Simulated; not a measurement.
# Nb3B2: from a guess to a relaxed structure, part 3 of 3

Where does this trial cell of Nb3B2 go when cell and atoms are let free?

DFT PBE, scalar-relativistic, plane waves, PAW.

### 4 Spin check on a coarse mesh

Contents of input.yaml:

```yaml
crystal:
  lattice:
    - [1.5195242234, -4.4111511152, 0.0]
    - [1.5195242234, 4.4111511152, 0.0]
    - [0.0, 0.0, 7.4517794263]
  atoms:
    - { symbol: Nb, position: [0.0, 0.0, 0.6530955968], spin: 1.0 }
    - { symbol: Nb, position: [0.0, 0.0, 0.3469044032], spin: 1.0 }
    - { symbol: Nb, position: [0.0, 0.0, 0.0], spin: 1.0 }
    - { symbol: B, position: [0.0, 0.5, 0.0] }
    - { symbol: B, position: [0.5, 0.0, 0.0] }
basis:
  ecutwfc: 420
kpoints:
  mp_grid: { grid: [6, 6, 4] }
hamiltonian:
  xc: pbe
scf:
  occupations: { method: gaussian, width: 0.1 }
  lower_state_search: "off"
output:
  forces: true
  stress: true
  eigenvalues: true
  populations: true
magnetization:
  spin_polarized: true
```

On the command line:

```console
> dft run input.yaml --threads 1 --pin off --max-ram 2560MiB --backend cpu --events-out ev --progress --plain --runs-dir out
```

Standard output, cut to the lines that bear on the results:

```text
[...]
SCF converged after 17 iterations
Magnetization: 0.0000 μB (22.5000 up, 22.5000 down)
Absolute magnetization: 0.0000 μB (∫|ρ↑−ρ↓|, with the PAW one-centre terms)
Spin contamination: 0.0000 ħ² per cell (⟨S²⟩ above its minimum at these occupations)
[...]
        0.000000       0.216854       0.000000
        0.000000       0.000000       0.201611
  P = ⅓ Tr σ = 0.2041 GPa (2.041 kbar)
--- Band table (eV; the first three rows and the last of 78) ---
[...]
--- Löwdin populations: 5 sites ---
  site symbol       q [e]    m [muB]
     0     Nb     12.7671     0.0000
     1     Nb     12.7671     0.0000
     2     Nb     12.6401     0.0000
     3      B      3.3289    -0.0000
     4      B      3.3289    -0.0000
  spilling = 0.003730 (of n_electrons = 45.000000)
```

It took 11 s on 1 thread of Intel Xeon 6975P-C (Granite Rapids), shared host; peak memory 0.51 GiB.

By site:

```
atom  Löwdin electrons
 Nb1             12.77
 Nb2             12.77
 Nb3             12.64
  B4              3.33
  B5              3.33
```

The Löwdin counts miss 0.17 of the 45 electrons, which the atomic orbitals do not span, so they are no charges.

The same cell is solved with trial moments on Nb. The largest site moment that stays is 0.00 μB and the cell's total 0.00 μB. The workflow keeps spin only above 0.25 μB on a site, so the next run goes without spin.

### 5 Full relaxation

The end of the coarse run is made exact in the group found at a tolerance of 0.06 Å and reduced to its primitive cell.

Contents of input.yaml:

```yaml
crystal:
  lattice:
    - [1.5195242234, -4.4111511152, 0.0]
    - [1.5195242234, 4.4111511152, 0.0]
    - [0.0, 0.0, 7.4517794263]
  atoms:
    - { symbol: Nb, position: [0.0, 0.0, 0.6530955968] }
    - { symbol: Nb, position: [0.0, 0.0, 0.3469044032] }
    - { symbol: Nb, position: [0.0, 0.0, 0.0] }
    - { symbol: B, position: [0.0, 0.5, 0.0] }
    - { symbol: B, position: [0.5, 0.0, 0.0] }
basis:
  ecutwfc: 420
kpoints:
  mp_grid: { grid: [14, 14, 6] }
hamiltonian:
  xc: pbe
scf:
  occupations: { method: gaussian, width: 0.1 }
output:
  forces: true
  stress: true
  eigenvalues: true
relax:
  adjacent_minimum: "off"
  f_tol: 0.01
  max_steps: 80
  cell: { stress_tol: 0.05 }
```

On the command line:

```console
> dft run input.yaml --threads 1 --pin off --max-ram 2560MiB --backend cpu --events-out ev --progress --plain --runs-dir out
```

Standard output:

```text
Warning: RAYON_NUM_THREADS=1 ignored (pool sized by the plan → 1); use --threads N
[... 9 set-up lines as earlier in the session ...]
Crystal: 5 atoms, lattice volume = 99.896 Å³
Basis set: ecut = 420 eV, 1943 PW (Γ), exchange–correlation on 64×64×100 points (8 copies of the dense FFT grid, shifted against one another)
Bands: 28, of which v1, the nominal top of the filled ones, is band 23 counted from 1 (22 counted from 0)
[... 1 set-up line as earlier in the session ...]
Space group: Cmmm (ITA 65), of the structure as read, at distance tolerance 4.6e-5 Å
k-points: 228 of 1176
[... 8 set-up lines as earlier in the session ...]
SCF iter   1: F=—  HF=-13962.060876 eV  |F-HF|=—  |Δ(HF+E_count)|=         —  Δρ=1.25e-2  dr2=4.16e-1  ethr=1.77e-3  ⟨swp⟩=4.9  Hψ=26298  notcnv=0
preconditioner: auto → Kerker (q_TF=auto, 2.389 Å⁻¹)  [metal: Δε(μ)=0.005 eV  Ē_g=4.220 eV  σ=0.100 eV  W_gap=0.03  n_scr=26 (ndim 8)  ℏωp=17.0 eV  f_vac=0.000  D(μ)=5.03/eV (n_scr^D=50)]
SCF iter   2: F=—  HF=-13962.033541 eV  |F-HF|=—  |Δ(HF+E_count)|=   2.73e-2  Δρ=6.91e-3  dr2=1.17e-1  ethr=9.24e-4  ⟨swp⟩=1.0  Hψ=8210  notcnv=0  defer=2
SCF iter   3: F=—  HF=-13962.020845 eV  |F-HF|=—  |Δ(HF+E_count)|=   1.27e-2  Δρ=1.18e-3  dr2=3.53e-3  ethr=2.60e-4  ⟨swp⟩=1.2  Hψ=6373  notcnv=0  defer=2
SCF iter   4: F=—  HF=-13962.020313 eV  |F-HF|=—  |Δ(HF+E_count)|=   5.33e-4  Δρ=4.13e-4  dr2=5.76e-4  ethr=7.85e-6  ⟨swp⟩=1.8  Hψ=6962  notcnv=0  defer=2
SCF iter   5: F=—  HF=-13962.020271 eV  |F-HF|=—  |Δ(HF+E_count)|=   4.17e-5  Δρ=1.55e-4  dr2=4.31e-5  ethr=1.28e-6  ⟨swp⟩=2.0  Hψ=7235  notcnv=0  defer=2
SCF iter   6: F=—  HF=-13962.020260 eV  |F-HF|=—  |Δ(HF+E_count)|=   1.14e-5  Δρ=4.16e-5  dr2=2.70e-6  ethr=9.58e-8  ⟨swp⟩=2.0  Hψ=7661  notcnv=0  defer=45
SCF iter   7: F=-13962.020260 eV  HF=-13962.020260 eV  |F-HF|=2.40e-8  |Δ(HF+E_count)|=   7.05e-7  Δρ=8.08e-6  dr2=7.88e-8  ethr=2.22e-10  ⟨swp⟩=6.2  Hψ=29874  notcnv=0
SCF 1 converged in 7 iterations: F = -13962.020260 eV  dr2 = 7.88e-8
relax step   1: F+E_penalty+E_count = -13962.02026040 eV  Δ(F+E_penalty+E_count) = +0.000e0 eV  max|allowed force component| = 8.340e-2 eV/Å  Δτ_max = 0.0000 Å  P = +0.065 GPa  Ω = 99.896 Å³  (7 SCF iters, dr2 threshold 1.00e-7 eV, accepted)
Crystal: 5 atoms, lattice volume = 100.185 Å³
Basis set: ecut = 420 eV, 1947 PW (Γ), exchange–correlation on 64×64×100 points (8 copies of the dense FFT grid, shifted against one another)
[... 2 set-up lines as earlier in the session ...]
iter 1 solved again at ethr=2.81e-5 eV; its pass at ethr=3.10e-3 eV (dr2=1.26e-2 eV) is discarded
SCF iter   1: F=—  HF=-13962.023766 eV  |F-HF|=—  |Δ(HF+E_count)|=         —  Δρ=1.78e-3  dr2=1.31e-2  ethr=2.81e-5  ⟨swp⟩=2.2  Hψ=33523  notcnv=0
preconditioner: auto → Kerker (q_TF=auto, 2.388 Å⁻¹)  [metal: Δε(μ)=0.004 eV  Ē_g=4.146 eV  σ=0.100 eV  W_gap=0.02  n_scr=26 (ndim 8)  ℏωp=17.0 eV  f_vac=0.000  D(μ)=5.48/eV (n_scr^D=58)]
SCF iter   2: F=—  HF=-13962.022924 eV  |F-HF|=—  |Δ(HF+E_count)|=   8.42e-4  Δρ=7.08e-4  dr2=1.96e-3  ethr=2.81e-5  ⟨swp⟩=1.1  Hψ=6411  notcnv=0
SCF iter   3: F=—  HF=-13962.022720 eV  |F-HF|=—  |Δ(HF+E_count)|=   2.03e-4  Δρ=1.90e-4  dr2=1.31e-4  ethr=4.34e-6  ⟨swp⟩=1.1  Hψ=6412  notcnv=0
SCF iter   4: F=—  HF=-13962.022687 eV  |F-HF|=—  |Δ(HF+E_count)|=   3.27e-5  Δρ=5.71e-5  dr2=6.60e-6  ethr=2.91e-7  ⟨swp⟩=2.0  Hψ=7038  notcnv=0
SCF iter   5: F=—  HF=-13962.022686 eV  |F-HF|=—  |Δ(HF+E_count)|=   1.14e-6  Δρ=1.77e-5  dr2=8.78e-7  ethr=1.47e-8  ⟨swp⟩=2.0  Hψ=8717  notcnv=0
SCF iter   6: F=-13962.022686 eV  HF=-13962.022686 eV  |F-HF|=6.09e-8  |Δ(HF+E_count)|=   1.01e-7  Δρ=6.81e-6  dr2=1.15e-7  ethr=1.11e-9  ⟨swp⟩=5.9  Hψ=24448  notcnv=0
SCF 2 converged in 6 iterations: F = -13962.022686 eV  dr2 = 1.15e-7
relax step   2: F+E_penalty+E_count = -13962.02268619 eV  Δ(F+E_penalty+E_count) = -2.426e-3 eV  max|allowed force component| = 6.429e-3 eV/Å  Δτ_max = 0.0064 Å  P = -0.134 GPa  Ω = 100.185 Å³  energy of the carried Pulay correction = -1.057e-4 eV  (6 SCF iters, dr2 threshold 5.00e-7 eV, accepted)
Crystal: 5 atoms, lattice volume = 100.013 Å³
iter 1 solved again at ethr=1.02e-6 eV; its pass at ethr=3.10e-3 eV (dr2=4.60e-4 eV) is discarded
SCF iter   1: F=—  HF=-13962.023040 eV  |F-HF|=—  |Δ(HF+E_count)|=         —  Δρ=5.34e-4  dr2=5.17e-4  ethr=1.02e-6  ⟨swp⟩=2.0  Hψ=33075  notcnv=0
preconditioner: auto → Kerker (q_TF=auto, 2.388 Å⁻¹)  [metal: Δε(μ)=0.002 eV  Ē_g=4.155 eV  σ=0.100 eV  W_gap=0.01  n_scr=26 (ndim 8)  ℏωp=17.0 eV  f_vac=0.000  D(μ)=5.46/eV (n_scr^D=58)]
SCF iter   2: F=—  HF=-13962.022951 eV  |F-HF|=—  |Δ(HF+E_count)|=   8.82e-5  Δρ=2.76e-4  dr2=1.39e-4  ethr=1.02e-6  ⟨swp⟩=2.0  Hψ=7388  notcnv=0
SCF iter   3: F=—  HF=-13962.022896 eV  |F-HF|=—  |Δ(HF+E_count)|=   5.53e-5  Δρ=5.10e-5  dr2=5.57e-6  ethr=3.10e-7  ⟨swp⟩=2.0  Hψ=7889  notcnv=0
SCF iter   4: F=—  HF=-13962.022895 eV  |F-HF|=—  |Δ(HF+E_count)|=   1.36e-6  Δρ=1.18e-5  dr2=3.36e-7  ethr=1.24e-8  ⟨swp⟩=2.0  Hψ=8197  notcnv=0
iter 5 did not close the SCF: its close was put off for the readings that it lacked (scf_convergence_deferred on its scf_iter line)
SCF iter   5: F=-13962.022895 eV  HF=-13962.022895 eV  |F-HF|=1.00e-8  |Δ(HF+E_count)|=   1.10e-8  Δρ=4.31e-6  dr2=4.31e-8  ethr=7.46e-10  ⟨swp⟩=2.3  Hψ=8316  notcnv=0
SCF iter   6: F=-13962.022895 eV  HF=-13962.022895 eV  |F-HF|=1.53e-10  |Δ(HF+E_count)|=   3.11e-9  Δρ=1.46e-6  dr2=3.12e-9  ethr=9.57e-11  ⟨swp⟩=2.8  Hψ=22794  notcnv=0
SCF 3 converged in 6 iterations: F = -13962.022895 eV  dr2 = 3.12e-9
relax step   3: F+E_penalty+E_count = -13962.02289472 eV  Δ(F+E_penalty+E_count) = -2.085e-4 eV  max|allowed force component| = 2.320e-2 eV/Å  Δτ_max = 0.0007 Å  P = +0.094 GPa  Ω = 100.013 Å³  energy of the carried Pulay correction = -4.297e-5 eV  (6 SCF iters, dr2 threshold 3.06e-7 eV, accepted)
Crystal: 5 atoms, lattice volume = 100.083 Å³
iter 1 solved again at ethr=7.28e-8 eV; its pass at ethr=3.10e-3 eV (dr2=3.28e-5 eV) is discarded
SCF iter   1: F=—  HF=-13962.022934 eV  |F-HF|=—  |Δ(HF+E_count)|=         —  Δρ=1.26e-4  dr2=3.28e-5  ethr=7.28e-8  ⟨swp⟩=1.5  Hψ=29586  notcnv=0
preconditioner: auto → Kerker (q_TF=auto, 2.388 Å⁻¹)  [metal: Δε(μ)=0.002 eV  Ē_g=4.148 eV  σ=0.100 eV  W_gap=0.01  n_scr=26 (ndim 8)  ℏωp=17.0 eV  f_vac=0.000  D(μ)=5.48/eV (n_scr^D=58)]
SCF iter   2: F=—  HF=-13962.022909 eV  |F-HF|=—  |Δ(HF+E_count)|=   2.47e-5  Δρ=6.48e-5  dr2=8.88e-6  ethr=7.28e-8  ⟨swp⟩=1.4  Hψ=6497  notcnv=0
SCF iter   3: F=—  HF=-13962.022907 eV  |F-HF|=—  |Δ(HF+E_count)|=   2.19e-6  Δρ=1.15e-5  dr2=4.74e-7  ethr=1.97e-8  ⟨swp⟩=2.0  Hψ=8491  notcnv=0
SCF iter   4: F=—  HF=-13962.022907 eV  |F-HF|=—  |Δ(HF+E_count)|=   7.32e-8  Δρ=3.38e-6  dr2=3.57e-8  ethr=1.05e-9  ⟨swp⟩=2.0  Hψ=7994  notcnv=0
iter 5 did not close the SCF: its close was put off for the readings that it lacked (scf_convergence_deferred on its scf_iter line)
SCF iter   5: F=-13962.022907 eV  HF=-13962.022907 eV  |F-HF|=3.00e-10  |Δ(HF+E_count)|=   1.50e-9  Δρ=1.27e-6  dr2=3.90e-9  ethr=7.93e-11  ⟨swp⟩=2.0  Hψ=7289  notcnv=0
SCF iter   6: F=-13962.022907 eV  HF=-13962.022907 eV  |F-HF|=5.09e-11  |Δ(HF+E_count)|=  6.71e-10  Δρ=2.66e-7  dr2=8.36e-11  ethr=8.67e-12  ⟨swp⟩=2.0  Hψ=18405  notcnv=0
SCF 4 converged in 6 iterations: F = -13962.022907 eV  dr2 = 8.36e-11
relax step   4: F+E_penalty+E_count = -13962.02290674 eV  Δ(F+E_penalty+E_count) = -1.203e-5 eV  max|allowed force component| = 1.429e-2 eV/Å  Δτ_max = 0.0004 Å  P = +0.016 GPa  Ω = 100.083 Å³  energy of the carried Pulay correction = -6.861e-5 eV  (6 SCF iters, dr2 threshold 3.43e-8 eV, accepted)
Crystal: 5 atoms, lattice volume = 100.103 Å³
iter 1 solved again at ethr=1.98e-7 eV; its pass at ethr=3.10e-3 eV (dr2=8.92e-5 eV) is discarded
SCF iter   1: F=—  HF=-13962.022945 eV  |F-HF|=—  |Δ(HF+E_count)|=         —  Δρ=1.77e-4  dr2=9.24e-5  ethr=1.98e-7  ⟨swp⟩=1.1  Hψ=27719  notcnv=0
preconditioner: auto → Kerker (q_TF=auto, 2.388 Å⁻¹)  [metal: Δε(μ)=0.002 eV  Ē_g=4.148 eV  σ=0.100 eV  W_gap=0.01  n_scr=26 (ndim 8)  ℏωp=17.0 eV  f_vac=0.000  D(μ)=5.49/eV (n_scr^D=58)]
SCF iter   2: F=—  HF=-13962.022919 eV  |F-HF|=—  |Δ(HF+E_count)|=   2.57e-5  Δρ=8.55e-5  dr2=1.90e-5  ethr=1.98e-7  ⟨swp⟩=1.2  Hψ=6426  notcnv=0
SCF iter   3: F=—  HF=-13962.022918 eV  |F-HF|=—  |Δ(HF+E_count)|=   1.78e-6  Δρ=1.33e-5  dr2=2.14e-7  ethr=4.22e-8  ⟨swp⟩=2.0  Hψ=6969  notcnv=0
SCF iter   4: F=—  HF=-13962.022917 eV  |F-HF|=—  |Δ(HF+E_count)|=   4.47e-7  Δρ=3.64e-6  dr2=2.39e-8  ethr=4.76e-10  ⟨swp⟩=2.1  Hψ=8386  notcnv=0
iter 5 did not close the SCF: its close was put off for the readings that it lacked (scf_convergence_deferred on its scf_iter line)
SCF iter   5: F=-13962.022917 eV  HF=-13962.022917 eV  |F-HF|=3.22e-10  |Δ(HF+E_count)|=   1.32e-9  Δρ=1.08e-6  dr2=2.79e-9  ethr=5.32e-11  ⟨swp⟩=2.2  Hψ=9267  notcnv=0
SCF iter   6: F=-13962.022917 eV  HF=-13962.022917 eV  |F-HF|=9.46e-11  |Δ(HF+E_count)|=  3.46e-10  Δρ=3.74e-7  dr2=3.58e-10  ethr=6.19e-12  ⟨swp⟩=2.2  Hψ=19790  notcnv=0
the search or the solves at the SCF's close seem to have found levels that the self-consistency loop had missed (the run counts 1). By its estimate they hold under 1e-12 electrons; where the run keeps them, the occupations were computed again with them
SCF 5 converged in 6 iterations: F = -13962.022917 eV  dr2 = 3.58e-10
relax step   5: F+E_penalty+E_count = -13962.02291709 eV  Δ(F+E_penalty+E_count) = -1.035e-5 eV  max|allowed force component| = 5.287e-3 eV/Å  Δτ_max = 0.0007 Å  P = -0.012 GPa  Ω = 100.103 Å³  energy of the carried Pulay correction = -7.599e-5 eV  (6 SCF iters, dr2 threshold 1.28e-8 eV, accepted)
Basis set: ecut = 420 eV, 1947 PW (Γ), exchange–correlation on 64×64×108 points (8 copies of the dense FFT grid, shifted against one another)
Initial wavefunctions: pseudopotential atomic-orbital guess (no wavefunctions were taken with the density)
iter 1 solved again at ethr=4.78e-8 eV; its pass at ethr=3.10e-3 eV (dr2=2.15e-5 eV) is discarded
SCF iter   1: F=—  HF=-13962.023007 eV  |F-HF|=—  |Δ(HF+E_count)|=         —  Δρ=1.73e-5  dr2=2.08e-8  ethr=4.78e-8  ⟨swp⟩=3.7  Hψ=45306  notcnv=0
preconditioner: auto → Kerker (q_TF=auto, 2.388 Å⁻¹)  [metal: Δε(μ)=0.003 eV  Ē_g=4.148 eV  σ=0.100 eV  W_gap=0.01  n_scr=26 (ndim 8)  ℏωp=17.0 eV  f_vac=0.000  D(μ)=5.49/eV (n_scr^D=58)]
SCF iter   2: F=—  HF=-13962.022997 eV  |F-HF|=—  |Δ(HF+E_count)|=   1.01e-5  Δρ=8.98e-6  dr2=5.75e-9  ethr=4.62e-11  ⟨swp⟩=2.7  Hψ=12294  notcnv=0
SCF iter   3: F=—  HF=-13962.022998 eV  |F-HF|=—  |Δ(HF+E_count)|=   4.74e-7  Δρ=6.65e-7  dr2=1.92e-10  ethr=1.28e-11  ⟨swp⟩=2.0  Hψ=8836  notcnv=0
iter 4 did not close the SCF: its close was put off for the readings that it lacked (scf_convergence_deferred on its scf_iter line)
SCF iter   4: F=-13962.022998 eV  HF=-13962.022998 eV  |F-HF|=3.64e-12  |Δ(HF+E_count)|=  9.82e-10  Δρ=1.84e-7  dr2=3.32e-11  ethr=1.00e-12  ⟨swp⟩=1.7  Hψ=6804  notcnv=0
iter 5 did not close the SCF: its close was put off for the readings that it lacked (scf_convergence_deferred on its scf_iter line)
SCF iter   5: F=-13962.022998 eV  HF=-13962.022998 eV  |F-HF|=3.64e-12  |Δ(HF+E_count)|=  7.28e-12  Δρ=4.17e-8  dr2=5.26e-12  ethr=1.00e-12  ⟨swp⟩=1.0  Hψ=6384  notcnv=0
iter 6 did not close the SCF: its close was put off for the readings that it lacked (scf_convergence_deferred on its scf_iter line)
SCF iter   6: F=-13962.022998 eV  HF=-13962.022998 eV  |F-HF|=0.00e0  |Δ(HF+E_count)|=  7.28e-12  Δρ=1.93e-8  dr2=9.36e-13  ethr=1.00e-12  ⟨swp⟩=1.0  Hψ=6384  notcnv=0
iter 7 did not close the SCF: its close was put off for the readings that it lacked (scf_convergence_deferred on its scf_iter line)
SCF iter   7: F=-13962.022998 eV  HF=-13962.022998 eV  |F-HF|=0.00e0  |Δ(HF+E_count)|=  1.82e-12  Δρ=5.73e-9  dr2=2.45e-14  ethr=1.00e-12  ⟨swp⟩=1.0  Hψ=6384  notcnv=0
SCF iter   8: F=-13962.022998 eV  HF=-13962.022998 eV  |F-HF|=0.00e0  |Δ(HF+E_count)|=  3.64e-12  Δρ=8.75e-10  dr2=1.32e-15  ethr=1.00e-12  ⟨swp⟩=2.1  Hψ=15612  notcnv=0
SCF 6 converged in 8 iterations: F = -13962.022998 eV  dr2 = 1.32e-15
relax step   6: F+E_penalty+E_count = -13962.02299778 eV  Δ(F+E_penalty+E_count) = -8.069e-5 eV  max|allowed force component| = 5.273e-3 eV/Å  Δτ_max = 0.0000 Å  P = -0.012 GPa  Ω = 100.103 Å³  stress off target by 4.31e-2 GPa  SCF on the basis re-selected at this cell (its energy is not comparable with the rows above)  (8 SCF iters)
basis re-selected at this cell: Δ(F+E_penalty+E_count) = -8.069e-5 eV, ΔP = +0.000 GPa vs the last step (what re-selecting the basis moved, of the pressure what is left beyond the Pulay correction that the steps carried, after the strain that the cell walked since its last selection, with what the two solves' SCF thresholds leave and, on support functions, any second-order correction that the steps lacked; it is no measure of the basis error at this ecutwfc). The dense FFT grid was sized anew with the basis: this SCF ran on 32×32×54 points, the steps before it on 32×32×50, so part of this shift can come from that change (see relax.cell in the input reference). This SCF's stress stands 4.31e-2 GPa from its target on what of the cell is left free (relax.cell.stress_tol is 5.00e-2 GPa) and its largest allowed force component is 5.27e-3 eV/Å (relax.f_tol is 1.00e-2 eV/Å): within both
SCF converged after 8 iterations
Free energy (F): -13962.022998 eV
Harris-Foulkes:  -13962.022998 eV  (|F-HF|=0.00e0)
Internal energy: -13961.995553 eV  (E = F + TS)
E sigma→0 (E₀):  -13962.009275 eV
Entropy (-TS):   -0.027445 eV (-5.489 meV/atom)
Fermi energy:    10.103152 eV
--- Per-component energies (eV) ---
  E_band       = -496.091955
  E_kinetic    = 1276.669987
  E_local      = -3666.350898  (includes V_loc(G=0)·N_el)
  E_nonlocal   = 392.578677
  E_hartree    = 1269.130324
  E_xc         = -584.443667
  E_vxc        = -706.414333  (∫ρ·V_xc dr)
  E_paw        = -9379.891235  (= ΣΔE_a)
  E_vpaw       = -330.836049  (= ΣTr[D̂ρ^β])
  E_aug_tail   = 0.000012  (compensation charges beyond the density's cutoff)
  E_ewald      = -3269.688753
  E_smearing   = -0.027445  (= −TS)
  E_closure    = 0.000000  (closes the sum)
  Σ components = -13962.022998   (vs F -13962.022998, Δ=0.00e0)
--- Forces (eV/Å), atoms counted from 1 ---
  atom   1  Nb    -0.00000000     0.00000000     0.00527313
  atom   2  Nb     0.00000000    -0.00000000    -0.00527313
  atom   3  Nb     0.00000000    -0.00000000     0.00000000
  atom   4  B      0.00000000     0.00000000     0.00000000
  atom   5  B     -0.00000000    -0.00000000     0.00000000
  max |Σ_I F_I| component: 2.37e-30 eV/Å
--- Stress (GPa, compression-positive) ---
       -0.043124       0.000000       0.000000
        0.000000      -0.005772       0.000000
        0.000000       0.000000       0.014307
  P = ⅓ Tr σ = -0.0115 GPa (-0.115 kbar)
--- Band table (eV; the first three rows and the last of 228) ---
  k-point 0: bands = ["-45.0862", "-44.5987", "-44.5746", "-22.1587", "-21.2392", "-21.1554", "-20.8610", "-20.8460", "-20.7366", "-20.3894", "-20.3576", "-19.3552", "-0.6363", "6.1768", "6.2239", "6.2596", "7.1317", "7.1386", "8.1770", "8.8489", "8.8558", "8.8568", "9.0916", "10.4007", "10.9742", "11.1822", "11.4144", "11.9892"]
  k-point 1: bands = ["-45.0819", "-44.6404", "-44.5371", "-22.2330", "-21.2349", "-21.0129", "-20.8990", "-20.8122", "-20.7333", "-20.4151", "-20.3352", "-19.4275", "-0.6343", "5.9154", "6.1772", "6.6729", "7.1631", "7.2777", "8.2212", "8.2825", "8.6850", "9.2861", "9.5528", "10.2092", "10.9858", "10.9958", "11.6005", "11.7683"]
  k-point 2: bands = ["-45.0727", "-44.6821", "-44.5045", "-22.3493", "-21.2257", "-20.9357", "-20.7846", "-20.7261", "-20.7249", "-20.4450", "-20.3124", "-19.6072", "-0.6302", "5.7067", "6.1776", "7.1463", "7.2335", "7.6005", "7.8763", "8.2647", "8.7371", "9.4405", "9.9681", "10.2849", "10.2981", "10.6128", "11.0108", "11.8743"]
  k-point 227: bands = ["-45.0676", "-44.6986", "-44.4927", "-22.3967", "-21.2278", "-20.9586", "-20.7797", "-20.7227", "-20.5541", "-20.4570", "-20.3039", "-19.7321", "0.4080", "4.4251", "5.4337", "5.4359", "7.0668", "8.1524", "8.5113", "8.6732", "9.1769", "9.8455", "9.9728", "10.6016", "11.1036", "11.3164", "11.9917", "12.1067"]
--- Relaxed structure (5 steps of the walk, 5 accepted, 1 SCFs on fresh bases) ---
  F+E_penalty+E_count = -13962.02299778 eV   max|allowed force component| = 5.273e-3 eV/Å   (the final SCF, on the basis selected at the relaxed cell)
  cell:  # Å, volume = 100.1034 Å³
    - [1.5159512251289067, -4.402148419055202, 0.0]
    - [1.5159512251289067, 4.402148419055202, 0.0]
    - [0.0, 0.0, 7.500130957853413]
  atoms:
    - { symbol: Nb, position: [1.98039984605951e-37, 1.98039984605951e-37, 0.6522870195905239] }
    - { symbol: Nb, position: [1.98039984605951e-37, 1.98039984605951e-37, 0.347712980409476] }
    - { symbol: Nb, position: [1.98039984605951e-37, 1.98039984605951e-37, 0.0] }
    - { symbol: B, position: [-5.551115123125783e-17, 0.5, 0.0] }
    - { symbol: B, position: [0.5, -5.551115123125783e-17, 0.0] }
```

Run time: 92 s. Hardware: 1 thread of Intel Xeon 6975P-C (Granite Rapids), shared host; peak memory 0.78 GiB.

Step by step:

```csv
step,energy from step 1 (eV/cell),largest force component (eV/Å),pressure (GPa),volume (Å³)
1,0.0000,0.0834,0.06,99.90
2,-0.0024,0.0064,-0.13,100.18
3,-0.0026,0.0232,0.09,100.01
4,-0.0026,0.0143,0.02,100.08
5,-0.0027,0.0053,-0.01,100.10
6,-0.0027,0.0053,-0.01,100.10
```

Step 1 is the start. Step 6 repeats the geometry before it on a plane-wave basis chosen anew for that cell, so its energy need not be comparable with the rows above.

Lengths and angles in the start's conventional setting:

|  | before | after | change |
| --- | --- | --- | --- |
| a (Å) | 3.039 | 3.032 | -0.2 % |
| b (Å) | 8.822 | 8.804 | -0.2 % |
| c (Å) | 7.452 | 7.500 | +0.6 % |
| volume (Å³/atom) | 19.98 | 20.02 | +0.2 % |
| shortest distance (Å) | 1.520 | 1.516 | -0.2 % |
| space group (0.01 Å) | Cmmm | Cmmm | same |

Forces and stress were held to the start's 8 operations: a distortion of lower symmetry was not tested.

### 6 Summary of results

What follows sums up all 3 parts. Changes of volume or cell count from the first structure of part 1.

| quantity | value |
| --- | --- |
| symmetry at the end (tolerance 0.05 Å) | space group Cmmm (No. 65) |
| conventional cell | a = 3.032 Å, b = 8.804 Å, c = 7.500 Å, α = 90.00°, β = 90.00°, γ = 90.00° |
| volume | 20.02 Å³/atom |
| energy over the elements | +1.33 eV/atom |
| gap on the mesh | none (metal) |

What this shows: The space group Cmmm (No. 65) is kept, and the volume per atom grows by 56.0 % from the first guess. With a positive formation energy it can't be a ground state. No finished test with a distortion of lower symmetry is shown, so the end may be a saddle point. Other magnetic orders were not searched.
